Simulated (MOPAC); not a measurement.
# A workflow on CH3FOSW (SMILES [CH3][W](=[O])([F])=[S])

Aim: the energy along one coordinate (PM6-DH+), then a saddle-point search (PM6-DH+), then the harmonic vibrations, then the intrinsic reaction coordinate (PM6-DH+) of CH3FOSW. 

The calculation is run with MOPAC 23.2.5.

6 further runs of the same task are left out: 5 that didn't finish, 1 set aside as unsound or not needed.

### 1 Starting point

CH3FOSW: 8 atoms, total charge 0, spin state singlet. As SMILES, `[CH3][W](=[O])([F])=[S]`. The shape comes from GFN2-xTB, which is rough for such elements, and wasn't checked as a minimum.

Bond lengths: C1–W2 2.186 Å, W2–O3 1.676 Å, W2–F4 1.840 Å, W2–S5 2.184 Å, C1–H6 1.104 Å, C1–H7 1.108 Å, C1–H8 1.109 Å. Some angles: C1–W2–O3 104.0°, C1–W2–F4 103.4°, C1–W2–S5 103.2°, O3–W2–F4 120.7°, O3–W2–S5 110.4°, F4–W2–S5 112.9°, W2–C1–H6 116.9°, W2–C1–H7 110.6°, W2–C1–H8 111.0°, H6–C1–H7 105.5°.

### 2 The energy along one coordinate at PM6-DH+ (scan count 13, scan kind torsion, scan relaxed yes, scan start 53.72) (run 1)

Input file input.mop:

```
PM6-DH+ POINT=13 GNORM=1 STEP=30 THREADS=1 AUX(PRECISION=6)
CH3FOSW
[CH3][W](=[O])([F])=[S]
C     0.000000  0    0.000000  0    0.000000  0   0   0   0
W     2.185909  1    0.000000  0    0.000000  0   1   0   0
O     1.676054  1  103.960220  1    0.000000  0   2   1   0
F     1.839560  1  120.732030  1 -115.149780  1   2   3   1
S     2.184351  1  110.403440  1 -134.755240  1   2   3   4
H     1.104290  1  116.888830  1   53.720000 -1   1   2   3
H     1.108368  1  105.514310  1  123.435570  1   1   6   2
H     1.108810  1  105.668420  1  112.527380  1   1   6   7
```

Launch:

```bash
$ mopac input.mop
```

input.out:

```text
MOPAC v23.2.5
PM6-DH+ CALCULATION RESULTS
[...]
 *  GNORM      - EXIT WHEN GRADIENT NORM DROPS BELOW 1.000
[...]
          CARTESIAN COORDINATES
    NO.       ATOM           X           Y           Z
     1         C          0.0000      0.0000      0.0000
     2         W          2.1859      0.0000      0.0000
     3         O          2.5903      1.6265      0.0000
     4         F          2.6113     -1.0744      1.4313
     5         S          2.6848     -0.9087     -1.9227
     6         H         -0.4994      0.5828     -0.7940
     7         H         -0.3908      0.4045      0.9551
     8         H         -0.3975     -1.0311     -0.0903
[...]
           Empirical Formula: C H3 O W F S  =     8 atoms
      MOLECULAR POINT GROUP   :   C1
[...]
          *                 WARNING                   *
          *                                           *
[...]
          *              END OF WARNING               *
          *                                           *
[...]
 CYCLE:     1 TIME:   0.016 TIME LEFT:  2.00D  GRAD.:   100.953 HEAT: -113.4357
[...]
 CYCLE:     3 TIME:   0.008 TIME LEFT:  2.00D  GRAD.:     0.871 HEAT: -122.7181
[...]
 * JOB ENDED NORMALLY *
[...]
```

Run time: 0.6 s. Hardware: 1 thread of Arm Neoverse N1, shared host.

### 3 A saddle-point search at PM6-DH+ (run 2)

Input file run.mop:

```
PM6-DH+ TS GNORM=0.1 CYCLES=150 AUX(PRECISION=6) T=10M THREADS=1
CH3FOSW ts

C      0.000000 1     0.000000 1     0.000000 1
W      2.170340 1     0.000000 1     0.000000 1
O      2.609600 1     1.700750 1     0.000000 1
F      2.641100 1    -0.846390 1     1.557430 1
S      2.697460 1    -1.180140 1    -1.600980 1
H     -0.377970 1     1.027430 1     0.113070 1
H     -0.372040 1    -0.601200 1     0.846160 1
H     -0.448980 1    -0.408300 1    -0.915050 1
```

Launch:

```bash
$ mopac run.mop
```

run.out:

```text
MOPAC v23.2.5
PM6-DH+ CALCULATION RESULTS
[...]
 *  GNORM      - EXIT WHEN GRADIENT NORM DROPS BELOW 0.100
[...]
           Empirical Formula: C H3 O W F S  =     8 atoms
      MOLECULAR POINT GROUP   :   C1
[...]
 CYCLE:     1 TIME:   0.141 TIME LEFT: 10.00M  GRAD.:     2.274 HEAT: -121.9334
[...]
 CYCLE:    57 TIME:   0.000 TIME LEFT:  9.99M  GRAD.:     0.582 HEAT: -121.9265
[...]
     SCF FIELD WAS ACHIEVED
[...]
          FINAL HEAT OF FORMATION =       -121.93889 KCAL/MOL =    -510.19230 KJ/MOL
          COSMO AREA              =        132.22 SQUARE ANGSTROMS
          COSMO VOLUME            =        126.06 CUBIC ANGSTROMS
          GRADIENT NORM           =          0.23923          =       0.08458 PER ATOM
          IONIZATION POTENTIAL    =          8.441911 EV
          HOMO LUMO ENERGIES (EV) =         -8.442 -0.216
          NO. OF FILLED LEVELS    =         16
          MOLECULAR WEIGHT        =        265.9425         POINT GROUP:  C1
[...]
                             CARTESIAN COORDINATES
   1    C       -0.000826562    -0.000639564    -0.002005736
   2    W        2.170153210     0.000098108     0.000408711
   3    O        2.610185190     1.700642783     0.000215903
   4    F        2.639747917    -0.848332660     1.557100555
   5    S        2.697467130    -1.178364321    -1.602039677
   6    H       -0.375555307     1.028382302     0.107579574
   7    H       -0.368689751    -0.587201860     0.856099847
   8    H       -0.445870350    -0.423520918    -0.911548859
           Empirical Formula: C H3 O W F S  =     8 atoms
      MOLECULAR POINT GROUP   :   C1
[...]
 DIPOLE           X         Y         Z       TOTAL
 POINT-CHG.    -1.856    -2.834    -3.544     4.903
 HYBRID         0.062     1.050     3.598     3.749
 SUM           -1.794    -1.785     0.055     2.531
[...]
 * JOB ENDED NORMALLY *
[...]
```

Run time: 0.68 s. Hardware: 1 thread of Arm Neoverse N1, shared host.

The path in brief:

```csv
step,energy from the first frame kept (eV),largest force (eV/Å)
0,0.0000,0.0705
3,0.0001,0.0890
6,0.0002,0.0385
9,-0.0002,0.0729
12,-0.0001,0.0322
15,0.0096,0.4020
18,0.0021,0.2441
21,0.0003,0.0437
24,0.0006,0.0699
27,0.0002,0.0131
30,0.0016,0.1582
33,0.0009,0.1219
36,0.0019,0.2131
39,0.0016,0.1637
42,0.0006,0.1241
45,-0.0005,0.1201
48,-0.0006,0.0429
51,0.0003,0.0532
54,0.0003,0.0148
57,0.0003,0.0233
60,0.0003,0.0142
```

After the run. Bond lengths: C1–W2 2.171 Å, W2–O3 1.757 Å, W2–F4 1.834 Å, W2–S5 2.058 Å, C1–H6 1.101 Å, C1–H7 1.103 Å, C1–H8 1.097 Å. Some angles: C1–W2–O3 104.5°, C1–W2–F4 104.9°, C1–W2–S5 104.8°, O3–W2–F4 112.6°, O3–W2–S5 119.3°, F4–W2–S5 109.3°, W2–C1–H6 109.9°, W2–C1–H7 109.4°, W2–C1–H8 114.0°, H6–C1–H7 107.8°.

### 4 The harmonic vibrations at PM6-DH+ (run 3)

Input file run.mop:

```
PM6-DH+ FORCE THREADS=1 AUX(PRECISION=6)
CH3FOSW charge 0
[CH3][W](=[O])([F])=[S]
C -0.000827 1 -0.000640 1 -0.002006 1
W 2.170153 1 0.000098 1 0.000409 1
O 2.610185 1 1.700643 1 0.000216 1
F 2.639748 1 -0.848333 1 1.557101 1
S 2.697467 1 -1.178364 1 -1.602040 1
H -0.375555 1 1.028382 1 0.107580 1
H -0.368690 1 -0.587202 1 0.856100 1
H -0.445870 1 -0.423521 1 -0.911549 1
```

Launch:

```bash
$ mopac run.mop
```

run.out:

```text
MOPAC v23.2.5
PM6-DH+ CALCULATION RESULTS
[...]
           Empirical Formula: C H3 O W F S  =     8 atoms
      MOLECULAR POINT GROUP   :   C1
[...]
          *                 WARNING                   *
          *                                           *
[...]
 DIPOLE           X         Y         Z       TOTAL
 POINT-CHG.    -1.861    -2.832    -3.542     4.902
 HYBRID         0.067     1.048     3.598     3.748
 SUM           -1.794    -1.784     0.056     2.531
          GRADIENT NORM =   0.24301
[...]
         ENERGY IS NOT MEANINGFULL. ZERO POINT ENERGY PRINTED
[...]
 FREQUENCY          -119.05         C 1 -- H 7         +35.5% (-99.9%)      0.0%
[...]
 FREQUENCY           171.06         C 1 -- W 2         +27.2% (204.3%)     18.2%
[...]
 FREQUENCY          1256.68         C 1 -- H 6         +46.7% ( 58.5%)      1.8%
[...]
 FREQUENCY          2667.49         C 1 -- H 7         +74.1% ( 88.3%)     99.7%
[...]
 FREQUENCY          2678.06         C 1 -- H 6         +49.1% ( 72.0%)     97.5%
[...]
 FREQUENCY          2745.04         C 1 -- H 8         +40.9% ( 61.8%)     97.7%
[...]
           FORCE CONSTANT IN CARTESIAN COORDINATES (Millidynes/A)
    ATOM   CHEMICAL       X               Y               Z
   NUMBER   SYMBOL  FORCE CONSTANT  FORCE CONSTANT  FORCE CONSTANT
      1       C        5.125110        5.515820        5.426917
      2       W        4.611511        9.016168        5.511360
      3       O        0.700773        6.218300        0.298301
      4       F        0.369972        0.914304        2.601004
      5       S        0.470727        1.449787        2.385593
      6       H        0.938256        3.587298        0.559155
      7       H        0.905582        1.482087        2.603652
      8       H        1.090113        1.045525        2.940604
[...]
 * JOB ENDED NORMALLY *
[...]
```

It took 0.42 s on 1 thread of Arm Neoverse N1, shared host.

### 5 The intrinsic reaction coordinate at PM6-DH+ (path step 0.15 angstrom) (run 4)

Input file run.mop:

```
IRC=1* CYCLES=60 X-PRIORITY=0.15 PM6-DH+ THREADS=1 AUX(PRECISION=6)
job CH3FOSW

C     -0.000827 1    -0.000640 1    -0.002006 1
W      2.170153 1     0.000098 1     0.000409 1
O      2.610185 1     1.700643 1     0.000216 1
F      2.639748 1    -0.848333 1     1.557101 1
S      2.697467 1    -1.178364 1    -1.602040 1
H     -0.375555 1     1.028382 1     0.107580 1
H     -0.368690 1    -0.587202 1     0.856100 1
H     -0.445870 1    -0.423521 1    -0.911549 1
```

Launch:

```bash
$ mopac run.mop
```

run.out:

```text
MOPAC v23.2.5
PM6-DH+ CALCULATION RESULTS
[...]
          CARTESIAN COORDINATES
    NO.       ATOM           X           Y           Z
     1         C         -0.0008     -0.0006     -0.0020
     2         W          2.1702      0.0001      0.0004
     3         O          2.6102      1.7006      0.0002
     4         F          2.6397     -0.8483      1.5571
     5         S          2.6975     -1.1784     -1.6020
     6         H         -0.3756      1.0284      0.1076
     7         H         -0.3687     -0.5872      0.8561
     8         H         -0.4459     -0.4235     -0.9115
[...]
           Empirical Formula: C H3 O W F S  =     8 atoms
      MOLECULAR POINT GROUP   :   C1
[...]
          *                 WARNING                   *
          *                                           *
[...]
          *              END OF WARNING               *
          *                                           *
[...]
 DIPOLE           X         Y         Z       TOTAL
 POINT-CHG.    -1.861    -2.830    -3.540     4.900
 HYBRID         0.067     1.046     3.595     3.745
 SUM           -1.794    -1.785     0.055     2.531
          GRADIENT NORM =   0.24856
[...]
     POINT   POTENTIAL  +  ENERGY LOST   =   TOTAL      ERROR    REF%   MOVEMENT
       1    -121.93889      0.00000       -121.93889   0.00000     1   %  0.0000
[...]
     POINT   POTENTIAL  +  ENERGY LOST   =   TOTAL      ERROR    REF%   MOVEMENT
       1    -121.93881      0.00000       -121.93881   0.00000     1   %  0.0000
[...]
 * JOB ENDED NORMALLY *
[...]
```

It took 11 s on 1 thread of Arm Neoverse N1, shared host.

Steps, from the record of the run:

```csv
step,energy from the first frame kept (eV)
0,0.0000
2,0.0016
4,0.0046
6,0.0084
8,0.0130
10,0.0179
12,0.0228
14,0.0271
16,0.0307
18,0.0332
20,0.0332
22,0.0307
24,0.0272
26,0.0229
28,0.0179
30,0.0130
32,0.0084
34,0.0045
36,0.0016
38,-0.0001
```

### 6 Summary of results

| quantity | value |
| --- | --- |
| run 1, PM6-DH+: heat of formation | -122.7 kcal/mol |
| run 2, PM6-DH+: dipole moment | 2.53 D |
| run 2, PM6-DH+: HOMO energy | -8.44 eV |
| run 2, PM6-DH+: LUMO energy | -0.22 eV |
| run 2, PM6-DH+: HOMO–LUMO gap | 8.23 eV |
| run 2, PM6-DH+: heat of formation | -121.9 kcal/mol |
| run 3, PM6-DH+: lowest harmonic wavenumber | 119i cm⁻¹ (imaginary) |
| run 3, PM6-DH+: highest harmonic wavenumber | 2745 cm⁻¹ |

In words: The optimisation (run 2, PM6-DH+) stopped short of its gradient threshold. 1 mode is imaginary (lowest 119i cm⁻¹): a first-order saddle point.
